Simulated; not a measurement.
**PBE0/STO-3G run of GaH3 (SMILES [H][Ga]([H])[H])**

Aim: the vertical ionisation energy of GaH3 at PBE0/STO-3G, from 2 runs. 

Program for the calculation: unnamed code.

81 further runs of the same task are left out: 49 that didn't finish, 32 set aside as unsound or not needed.

### 1 The molecule

The species is GaH3 (4 atoms), meant as a singlet with charge 0. SMILES: `[H][Ga]([H])[H]`. The shape comes from GFN2-xTB, which is rough for such elements, and wasn't checked as a minimum.

Bond lengths: Ga1–H2 1.567 Å, Ga1–H3 1.567 Å, Ga1–H4 1.566 Å. Angles: H2–Ga1–H3 120.0°, H2–Ga1–H4 120.0°, H3–Ga1–H4 120.0°.

### 2 The energy at PBE0/STO-3G

Contents of run.yaml:

```yaml
crystal:
  periodic: [false, false, false]
  atoms:
    - {symbol: Ga, position_ang: [-0.000160, 0.000060, 0.001280]}
    - {symbol: H, position_ang: [1.566090, -0.029140, 0.013370]}
    - {symbol: H, position_ang: [-0.757820, 1.371010, -0.018620]}
    - {symbol: H, position_ang: [-0.808110, -1.341930, 0.003970]}
basis:
  gaussian: {orbitals: STO-3G}
accuracy: high
hamiltonian: {xc: {name: PBE0}}
```

Command:

```bash
dft run run.yaml --threads 1 --pin off --max-ram 2610MiB --events-out events.jsonl --progress --plain --runs-dir runs
```

Output:

```text
Warning: RAYON_NUM_THREADS=1 ignored (pool sized by the plan → 1); use --threads N
Functional definition: PBE0
  name "PBE0"
  parameter a = 0.25
  parameter kappa = 0.804
  parameter beta = 0.06672455060314922
  exchange = (1 - a)*pbe_x(kappa = kappa, mu = beta*pi^2/3) + a*exact_x
  correlation = pbe_c(beta = beta)
262 factors; integrals over basis functions are off by at most 5.8e-9 eV
mean field evaluation 1: about -51400.5792 eV, gradient 4.1e2 eV
mean field evaluation 2: about -51764.3723 eV, gradient 7.0e1 eV
mean field evaluation 4: about -51268.8220 eV, gradient 3.5e2 eV
mean field evaluation 8: about -51793.1327 eV, gradient 4.5e1 eV
mean field evaluation 16: about -51803.6974 eV, gradient 3.0e-2 eV
mean field evaluation 32: about -51803.6732 eV, gradient 1.1e-2 eV
mean field evaluation 64: about -51803.6732 eV, gradient 6.0e-3 eV
mean field evaluation 96: about -51803.6732 eV, gradient 3.0e-3 eV
mean field evaluation 128: about -51803.5636 eV, gradient 1.7e0 eV
mean field -51803.67318045 eV, -1903.7498755907 hartree, gradient 2.8e-8 eV, S^2 0.000000; 6 other end points of the search recorded, 0 dependent functions left out
reference -51803.67318177 eV, -1903.7498756391 hartree; 17, 17 occupied and 4, 4 virtual orbitals, 262 factors
Total energy: -51803.67318177 eV, -1903.7498756391 hartree
```

Run time: 20 s. Hardware: 1 thread of Arm Neoverse V1, shared host.

### 3 The doublet cation, same level

Contents of in.yaml:

```yaml
crystal:
  periodic: [false, false, false]
  atoms:
    - {symbol: Ga, position_ang: [-0.000160, 0.000060, 0.001280]}
    - {symbol: H, position_ang: [1.566090, -0.029140, 0.013370]}
    - {symbol: H, position_ang: [-0.757820, 1.371010, -0.018620]}
    - {symbol: H, position_ang: [-0.808110, -1.341930, 0.003970]}
basis:
  gaussian:
    orbitals: STO-3G
accuracy: high
magnetization:
  spin_polarized: true
  initial_magnetization: 1
hamiltonian:
  xc: {name: PBE0}
total_charge: 1
```

Command:

```bash
dft run in.yaml --threads 1 --pin off --max-ram 2610MiB --events-out events.jsonl --progress --plain --runs-dir runs
```

Output:

```text
Warning: RAYON_NUM_THREADS=1 ignored (pool sized by the plan → 1); use --threads N
Functional definition: PBE0
  name "PBE0"
  parameter a = 0.25
  parameter kappa = 0.804
  parameter beta = 0.06672455060314922
  exchange = (1 - a)*pbe_x(kappa = kappa, mu = beta*pi^2/3) + a*exact_x
  correlation = pbe_c(beta = beta)
262 factors; integrals over basis functions are off by at most 5.8e-9 eV
mean field evaluation 1: about -51404.8358 eV, gradient 3.1e2 eV
mean field evaluation 2: about -51761.4549 eV, gradient 4.8e1 eV
mean field evaluation 4: about -51566.0174 eV, gradient 2.4e2 eV
mean field evaluation 8: about -51780.6743 eV, gradient 3.2e1 eV
mean field evaluation 16: about -51797.1930 eV, gradient 2.2e-1 eV
mean field evaluation 32: about -51797.1934 eV, gradient 1.4e-2 eV
mean field evaluation 64: about -51797.1934 eV, gradient 2.5e-8 eV
mean field -51797.19360343 eV, -1903.5117555272 hartree, gradient 1.9e-8 eV, S^2 0.750553; 12 other end points of the search recorded, 0 dependent functions left out
reference -51797.19360477 eV, -1903.5117555765 hartree; 17, 16 occupied and 4, 5 virtual orbitals, 262 factors
Total energy: -51797.19360477 eV, -1903.5117555765 hartree
```

Wall time 26 s (1 thread of Arm Neoverse V1, shared host); peak memory 0.11 GiB.

### 4 Summary of results

Level: PBE0/STO-3G.

```
                                          quantity           value
                        singlet GaH3: total energy  -1903.74988 Eh
                      doublet cation: total energy  -1903.51176 Eh
                              doublet cation: ⟨S²⟩           0.751
vertical ionisation energy (to the doublet cation)        6.480 eV
```

**Reading.** Removing an electron at fixed nuclei costs 6.48 eV (625 kJ/mol). In a minimal basis such a difference can be off by several eV, whatever the method.
